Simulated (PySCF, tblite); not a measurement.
**C₂H₄FO₄P, a complex of two parts: infrared bands, interaction energy, NMR shifts and electronic excitations**

What infrared bands, interaction energy, NMR shifts and electronic excitations should one expect for `O=P(O)(O)O` with `C#CF`?

Computed with tblite 0.8.0 and PySCF 2.14.0; each step states its level. No surroundings beyond the atoms listed, unless a continuum is named. Atoms count from 0, parts from 1.

## (1) The system as given

12 atoms, charge 0, multiplicity 1; geometry: rigid parts in contact. Parts: 1 = atoms 0–7, `O=P(O)(O)O`, charge 0; 2 = atoms 8–11, `C#CF`, charge 0.

## (2) Bringing the parts together with GFN1-xTB

What the job is given:

```
{"job": {"kind": "dock", "xc": "GFN1-xTB", "basis": "xTB"}, "charge": 0, "multiplicity": 1, "parts": [{"atoms": "0-7", "charge": 0, "multiplicity": 1}, {"atoms": "8-11", "charge": 0, "multiplicity": 1}]}
O      1.372320    -0.121847    -0.501624
P      0.032645    -0.019527     0.356653
O      0.071160    -0.497019     1.732603
O     -1.037815    -0.762719    -0.588199
O     -0.296179     1.522769     0.260830
H      1.945577    -0.887940    -0.501203
H     -1.759467    -1.266202    -0.210627
H     -0.328239     2.032484    -0.548432
C      0.734498     2.629564    -4.164750
C      0.322549     3.138642    -3.166515
F     -0.117483     3.682615    -2.099356
H      1.098130     2.179893    -5.046681
```

Level: GFN1-xTB search for minima from random contacts, gas phase.

Command:

```
> OMP_NUM_THREADS=1 python cluster_run.py task.json out
```

The driver reads the jobs from task.json and runs them one after another.

The program printed:

```text
step      E/eV     max force
  0    -899.70277    0.267
  1    -899.70262    0.602
  2    -899.70369    0.224
  3    -899.70424    0.103
  4    -899.70467    0.096
  5    -899.70676    0.273
  6    -899.70799    0.212
  7    -899.70915    0.139
  8    -899.71013    0.154
  9    -899.71121    0.208
 10    -899.71305    0.226
 11    -899.71544    0.193
 12    -899.71754    0.143
 13    -899.71924    0.130
 14    -899.72101    0.117
 15    -899.72267    0.161
 16    -899.72428    0.145
 17    -899.72542    0.091
 18    -899.72629    0.081
 19    -899.72739    0.123
 20    -899.72912    0.178
 21    -899.73123    0.181
 22    -899.73266    0.099
 23    -899.73320    0.108
 24    -899.73345    0.053
 25    -899.73361    0.050
 26    -899.73393    0.077
 27    -899.73420    0.086
 28    -899.73450    0.091
 29    -899.73474    0.040
 30    -899.73500    0.043
 31    -899.73535    0.097
 32    -899.73588    0.117
 33    -899.73662    0.136
 34    -899.73749    0.104
 35    -899.73830    0.091
 36    -899.73895    0.138
 37    -899.73958    0.140
 38    -899.74023    0.126
 39    -899.74095    0.071
 40    -899.74183    0.078
 41    -899.74292    0.151
 42    -899.74402    0.118
 43    -899.74486    0.232
 44    -899.74526    0.059
 45    -899.74548    0.032
 46    -899.74554    0.024
 47    -899.74558    0.021
 48    -899.74568    0.047
 49    -899.74573    0.030
 50    -899.74575    0.015
 51    -899.74577    0.021
 52    -899.74581    0.048
 53    -899.74587    0.071
 54    -899.74596    0.066
 55    -899.74602    0.033
 56    -899.74605    0.013

distinct minima (kcal/mol above the lowest): 0.00 0.45 1.82
binding energy -2.786 kcal/mol
```

Along the way:

```csv
step,energy from step 0 (eV),largest force (eV/Å)
0,0.0000,0.2664
2,-0.0009,0.2237
4,-0.0019,0.0953
6,-0.0052,0.2119
8,-0.0074,0.1546
10,-0.0103,0.2261
12,-0.0148,0.1429
14,-0.0182,0.1177
16,-0.0215,0.1455
18,-0.0235,0.0815
20,-0.0263,0.1776
22,-0.0299,0.0991
24,-0.0307,0.0529
26,-0.0312,0.0764
28,-0.0317,0.0909
30,-0.0322,0.0434
32,-0.0331,0.1164
34,-0.0347,0.1038
36,-0.0362,0.1378
38,-0.0375,0.1259
40,-0.0391,0.0782
42,-0.0412,0.1188
44,-0.0425,0.0582
46,-0.0428,0.0247
48,-0.0429,0.0468
50,-0.0430,0.0157
52,-0.0430,0.0479
54,-0.0432,0.0656
56,-0.0433,0.0122
```

Distances of close pairs at the start and the end, largest changes first:

```csv
bond,before (Å),after (Å),change (Å)
C9–F10,1.276,1.282,+0.006
P1–O4,1.580,1.575,-0.005
O4–H7,0.957,0.961,+0.004
O0–P1,1.594,1.598,+0.004
P1–O3,1.610,1.612,+0.002
P1–O2,1.457,1.458,+0.001
C8–C9,1.194,1.193,-0.001
C8–H11,1.055,1.055,+0.000
```

Contacts between the parts in the structure taken on (a selection, picked against the atoms' radii; other short pairs can be missing):

```csv
atoms,distance (Å),kind (by distance and angle),angle (°)
H7···F10,1.94,hydrogen bond,166
```

Minima and a leading contact of each: 0.00 kcal/mol, H7···F10 1.94 Å (hydrogen bond); 0.45 kcal/mol, H5···F10 1.96 Å (hydrogen bond); 1.82 kcal/mol, O3···C8 3.28 Å (at van der Waals distance).

## (3) Harmonic vibrations: GFN1-xTB

What the job is given:

```
{"job": {"kind": "ir", "xc": "GFN1-xTB", "basis": "xTB"}, "charge": 0, "multiplicity": 1, "parts": [{"atoms": "0-7", "charge": 0, "multiplicity": 1}, {"atoms": "8-11", "charge": 0, "multiplicity": 1}]}
O      1.352681     0.031767    -0.536374
P      0.028968     0.046082     0.358692
O      0.095311    -0.603384     1.662235
O     -1.066185    -0.576680    -0.646282
O     -0.291127     1.584707     0.457545
H      1.929293    -0.730148    -0.588770
H     -1.773521    -1.129845    -0.314159
H     -0.334178     2.193809    -0.284282
C      0.770232     2.572047    -4.237362
C      0.320103     2.810556    -3.158326
F     -0.168646     3.070194    -2.001697
H      1.174762     2.361608    -5.188522
```

Level: GFN1-xTB harmonic vibrations, gas phase.

The program printed:

```text
mode    cm-1     km/mol
  1      -3.4      0.30
  2       9.0      1.73
  3      34.3      0.82
  4      41.6      2.48
  5     109.6      0.99
  6     166.8    150.28
  7     229.7    141.99
  8     278.1      9.14
  9     279.8     26.62
 10     333.5    300.37
 11     356.9     38.09
 12     403.0     57.63
 13     425.1     80.89
 14     442.7    150.46
 15     457.1     80.31
 16     613.2     13.63
 17     613.5     14.90
 18     693.7    166.35
 19     702.3    163.91
 20     748.6    426.72
 21     817.0    245.07
 22     847.3    351.62
 23     903.1    381.67
 24    1043.8    142.71
 25    1307.0    457.04
 26    2387.8    183.78
 27    3401.8     58.62
 28    3636.7    321.61
 29    3697.6    121.45
 30    3701.4     94.78
```

The strongest bands and the atoms that carry them:

```csv
cm⁻¹,km/mol,atoms
334,300.4,"H5 30 %, H7 19 %, O3 15 %, O2 13 %"
749,426.7,"H6 33 %, H7 19 %, H5 15 %, O4 12 %"
847,351.6,"O0 53 %, P1 34 %"
903,381.7,"O4 55 %, P1 37 %"
1307,457.0,"O2 60 %, P1 39 %"
3637,321.6,H7 94 %
```

Strongest bands of the parts alone (cm⁻¹, km/mol): part 1: 738 (412), 890 (415), 1310 (444); part 2: 1060 (111), 2392 (193), 3404 (54).

On forming the cluster at 298.15 K and 1 atm (harmonic, kcal/mol): zero-point energy +0.34, all enthalpy terms beyond the electronic energy +0.32, −TΔS +9.36. 1 imaginary mode is left out of these sums, so they are rough.

## (4) Counterpoise and decomposition: PBE0-D3(BJ)/def2-SVPD

Settings changed since step 3:

```diff
@@ -1,2 +1,2 @@
-{"job": {"kind": "ir", "xc": "GFN1-xTB", "basis": "xTB"}, "charge": 0, "multiplicity": 1, "parts": [{"atoms": "0-7", "charge": 0, "multiplicity": 1}, {"atoms": "8-11", "charge": 0, "multiplicity": 1}]}
+{"job": {"kind": "inter", "xc": "PBE0", "basis": "def2-SVPD", "disp": "d3bj", "pairs": false}, "charge": 0, "multiplicity": 1, "parts": [{"atoms": "0-7", "charge": 0, "multiplicity": 1}, {"atoms": "8-11", "charge": 0, "multiplicity": 1}]}
 O      1.352681     0.031767    -0.536374
```

With the program's defaults for keys left out, this is: PBE0-D3(BJ)/def2-SVPD interaction energy, counterpoise and uncorrected, gas phase.

The program printed:

```text
part 1, own basis, geometry of the cluster
coarse grid: 7832 points
cycle   1  E = -643.0506500132  dE =  1.187e+00  |g| = 1.166e+00  |ddm| = 3.926e+00
cycle   2  E = -642.6977028960  dE =  3.529e-01  |g| = 1.777e+00  |ddm| = 4.094e+00
cycle   3  E = -643.2883886359  dE = -5.907e-01  |g| = 2.911e-01  |ddm| = 2.383e+00
cycle   4  E = -643.3040827256  dE = -1.569e-02  |g| = 5.824e-02  |ddm| = 3.193e-01
cycle   5  E = -643.3046794334  dE = -5.967e-04  |g| = 6.836e-03  |ddm| = 5.596e-02
cycle   6  E = -643.3046873644  dE = -7.931e-06  |g| = 2.982e-03  |ddm| = 1.155e-02
final grid: 72880 points
cycle   7  E = -643.4025288634  dE = -1.930e-05  |g| = 8.915e-03  |ddm| = 9.255e-02
cycle   8  E = -643.4025109118  dE =  1.795e-05  |g| = 1.330e-02  |ddm| = 2.490e-02
cycle   9  E = -643.4025428205  dE = -3.191e-05  |g| = 1.720e-03  |ddm| = 1.481e-02
cycle  10  E = -643.4025433795  dE = -5.590e-07  |g| = 2.937e-04  |ddm| = 1.830e-03
cycle  11  E = -643.4025433940  dE = -1.446e-08  |g| = 8.941e-05  |ddm| = 4.287e-04
cycle  12  E = -643.4025433955  dE = -1.524e-09  |g| = 2.896e-05  |ddm| = 9.367e-05
cycle  13  E = -643.4025433956  dE = -1.423e-10  |g| = 7.842e-06  |ddm| = 3.541e-05
converged SCF energy = -643.4025433956

part 2, own basis, geometry of the cluster
coarse grid: 3880 points
cycle   1  E = -176.1669667941  dE =  4.420e-01  |g| = 4.126e-01  |ddm| = 6.200e+00
cycle   2  E = -176.1103821871  dE =  5.658e-02  |g| = 6.163e-01  |ddm| = 1.172e+00
cycle   3  E = -176.1965861699  dE = -8.620e-02  |g| = 1.489e-01  |ddm| = 7.917e-01
cycle   4  E = -176.2021385284  dE = -5.552e-03  |g| = 3.088e-02  |ddm| = 1.996e-01
cycle   5  E = -176.2022708982  dE = -1.324e-04  |g| = 8.411e-03  |ddm| = 2.266e-02
cycle   6  E = -176.2022845662  dE = -1.367e-05  |g| = 1.963e-03  |ddm| = 1.816e-02
cycle   7  E = -176.2022854918  dE = -9.256e-07  |g| = 1.402e-04  |ddm| = 5.404e-03
final grid: 39392 points
cycle   8  E = -176.2270147471  dE = -9.061e-06  |g| = 2.533e-03  |ddm| = 7.404e-02
cycle   9  E = -176.2270143442  dE =  4.029e-07  |g| = 3.128e-03  |ddm| = 8.724e-03
cycle  10  E = -176.2270162911  dE = -1.947e-06  |g| = 5.892e-04  |ddm| = 3.091e-03
cycle  11  E = -176.2270163537  dE = -6.258e-08  |g| = 1.624e-04  |ddm| = 6.556e-04
cycle  12  E = -176.2270163587  dE = -5.093e-09  |g| = 7.402e-05  |ddm| = 3.480e-04
cycle  13  E = -176.2270163601  dE = -1.353e-09  |g| = 4.305e-06  |ddm| = 7.623e-05
cycle  14  E = -176.2270163601  dE = -4.036e-12  |g| = 4.466e-07  |ddm| = 1.425e-05
converged SCF energy = -176.2270163601

part 1, own basis, relaxed alone
coarse grid: 7832 points
cycle   1  E = -643.0506678928  dE =  1.191e+00  |g| = 1.166e+00  |ddm| = 3.929e+00
cycle   2  E = -642.6967676572  dE =  3.539e-01  |g| = 1.779e+00  |ddm| = 4.160e+00
cycle   3  E = -643.2885349089  dE = -5.918e-01  |g| = 2.919e-01  |ddm| = 2.415e+00
cycle   4  E = -643.3043207912  dE = -1.579e-02  |g| = 5.814e-02  |ddm| = 3.235e-01
cycle   5  E = -643.3049158928  dE = -5.951e-04  |g| = 6.634e-03  |ddm| = 5.629e-02
cycle   6  E = -643.3049235654  dE = -7.673e-06  |g| = 2.728e-03  |ddm| = 1.139e-02
final grid: 72880 points
cycle   7  E = -643.4022720189  dE = -2.036e-05  |g| = 8.481e-03  |ddm| = 5.879e-02
cycle   8  E = -643.4022572179  dE =  1.480e-05  |g| = 1.235e-02  |ddm| = 2.167e-02
cycle   9  E = -643.4022846718  dE = -2.745e-05  |g| = 1.626e-03  |ddm| = 1.397e-02
cycle  10  E = -643.4022851720  dE = -5.002e-07  |g| = 2.948e-04  |ddm| = 1.772e-03
cycle  11  E = -643.4022851865  dE = -1.454e-08  |g| = 8.988e-05  |ddm| = 3.981e-04
cycle  12  E = -643.4022851880  dE = -1.551e-09  |g| = 2.760e-05  |ddm| = 1.001e-04
cycle  13  E = -643.4022851882  dE = -1.264e-10  |g| = 7.877e-06  |ddm| = 3.506e-05
converged SCF energy = -643.4022851882

part 2, own basis, relaxed alone
coarse grid: 3880 points
cycle   1  E = -176.1672507132  dE =  4.513e-01  |g| = 4.127e-01  |ddm| = 6.186e+00
cycle   2  E = -176.1101765119  dE =  5.707e-02  |g| = 6.176e-01  |ddm| = 1.162e+00
cycle   3  E = -176.1969497668  dE = -8.677e-02  |g| = 1.494e-01  |ddm| = 7.962e-01
cycle   4  E = -176.2025287355  dE = -5.579e-03  |g| = 3.066e-02  |ddm| = 2.004e-01
cycle   5  E = -176.2026586249  dE = -1.299e-04  |g| = 8.392e-03  |ddm| = 2.238e-02
cycle   6  E = -176.2026722460  dE = -1.362e-05  |g| = 1.957e-03  |ddm| = 1.824e-02
cycle   7  E = -176.2026731633  dE = -9.173e-07  |g| = 1.376e-04  |ddm| = 5.373e-03
final grid: 39392 points
cycle   8  E = -176.2271270915  dE = -8.977e-06  |g| = 2.324e-03  |ddm| = 7.331e-02
cycle   9  E = -176.2271271170  dE = -2.554e-08  |g| = 2.512e-03  |ddm| = 8.350e-03
cycle  10  E = -176.2271284779  dE = -1.361e-06  |g| = 6.128e-04  |ddm| = 2.998e-03
cycle  11  E = -176.2271285423  dE = -6.441e-08  |g| = 1.346e-04  |ddm| = 5.653e-04
cycle  12  E = -176.2271285453  dE = -2.971e-09  |g| = 7.752e-05  |ddm| = 3.293e-04
cycle  13  E = -176.2271285468  dE = -1.469e-09  |g| = 4.530e-06  |ddm| = 7.530e-05
cycle  14  E = -176.2271285468  dE = -5.286e-12  |g| = 5.039e-07  |ddm| = 1.393e-05
converged SCF energy = -176.2271285468

cluster
final grid: 112272 points
cycle   1  E = -819.6309039765  dE = -3.841e-03  |g| = 3.430e-02  |ddm| = 1.851e+00
cycle   2  E = -819.6302210671  dE =  6.829e-04  |g| = 6.504e-02  |ddm| = 1.390e-01
cycle   3  E = -819.6311918834  dE = -9.708e-04  |g| = 7.085e-03  |ddm| = 7.315e-02
cycle   4  E = -819.6312004863  dE = -8.603e-06  |g| = 3.122e-03  |ddm| = 1.217e-02
cycle   5  E = -819.6312025082  dE = -2.022e-06  |g| = 5.590e-04  |ddm| = 3.677e-03
cycle   6  E = -819.6312025658  dE = -5.757e-08  |g| = 1.857e-04  |ddm| = 1.196e-03
cycle   7  E = -819.6312025720  dE = -6.265e-09  |g| = 8.951e-05  |ddm| = 3.587e-04
cycle   8  E = -819.6312025735  dE = -1.499e-09  |g| = 1.207e-05  |ddm| = 1.039e-04
cycle   9  E = -819.6312025736  dE = -2.888e-11  |g| = 5.021e-06  |ddm| = 2.731e-05
converged SCF energy = -819.6312025736

part 1 in the basis of the cluster
final grid: 112272 points
cycle   1  E = -643.4031726985  dE = -6.331e-04  |g| = 1.196e-03  |ddm| = 1.167e+00
cycle   2  E = -643.4031732884  dE = -5.899e-07  |g| = 3.403e-04  |ddm| = 4.034e-02
cycle   3  E = -643.4031732916  dE = -3.262e-09  |g| = 3.336e-04  |ddm| = 2.111e-03
cycle   4  E = -643.4031733122  dE = -2.051e-08  |g| = 5.191e-05  |ddm| = 4.269e-04
cycle   5  E = -643.4031733126  dE = -4.961e-10  |g| = 1.007e-05  |ddm| = 7.016e-05
converged SCF energy = -643.4031733126

part 2 in the basis of the cluster
final grid: 112272 points
cycle   1  E = -176.2278635597  dE = -8.464e-04  |g| = 2.470e-03  |ddm| = 1.262e+00
cycle   2  E = -176.2278664009  dE = -2.841e-06  |g| = 1.184e-03  |ddm| = 6.024e-02
cycle   3  E = -176.2278665479  dE = -1.470e-07  |g| = 8.286e-04  |ddm| = 5.192e-03
cycle   4  E = -176.2278666624  dE = -1.145e-07  |g| = 3.513e-04  |ddm| = 1.733e-03
cycle   5  E = -176.2278666925  dE = -3.013e-08  |g| = 8.767e-05  |ddm| = 4.588e-04
cycle   6  E = -176.2278666940  dE = -1.457e-09  |g| = 1.371e-05  |ddm| = 9.795e-05
cycle   7  E = -176.2278666940  dE = -4.519e-11  |g| = 2.063e-06  |ddm| = 3.579e-05
converged SCF energy = -176.2278666940

Interaction energy (kcal/mol)
  counterpoise       -1.002
  uncorrected        -1.933
  dispersion part    -0.900
  deformation        -0.092
  binding            -1.094

Decomposition of the uncorrected value (kcal/mol)
  electrostatic      -1.521
  Pauli               3.085
  orbital            -2.597
  dispersion         -0.900

Charge of each part in the cluster: -0.011 0.011
```

Wall time 68 s (1 thread of Intel Xeon Platinum 8259CL at 2.50GHz, shared host); peak memory 0.64 GiB.

Contacts at this geometry (a selection, picked against the atoms' radii; other short pairs can be missing):

```csv
atoms,distance (Å),kind (by distance and angle),angle (°)
H7···F10,1.94,hydrogen bond,166
```

The decomposition goes in steps from the parts' own densities: electrostatics between them unchanged, then the rise on making their orbitals orthogonal (called Pauli here; it holds the exchange-correlation between the parts too, so it can be small or negative at long range), then orbital relaxation, then the dispersion term. Charges of the parts share the cluster's density out in proportion to the parts' own densities.

The SCF energies in the log hold no dispersion term; the tabulated energies do.

The parts:

```csv
part,SMILES,deformation (kcal/mol),HOMO alone (eV),charge in the cluster (e)
1,O=P(O)(O)O,-0.16,-8.71,-0.011
2,C#CF,0.07,-8.39,0.011
```

A deformation below zero shows that the part was relaxed at another level.

(Continued in part 2 of 3.)
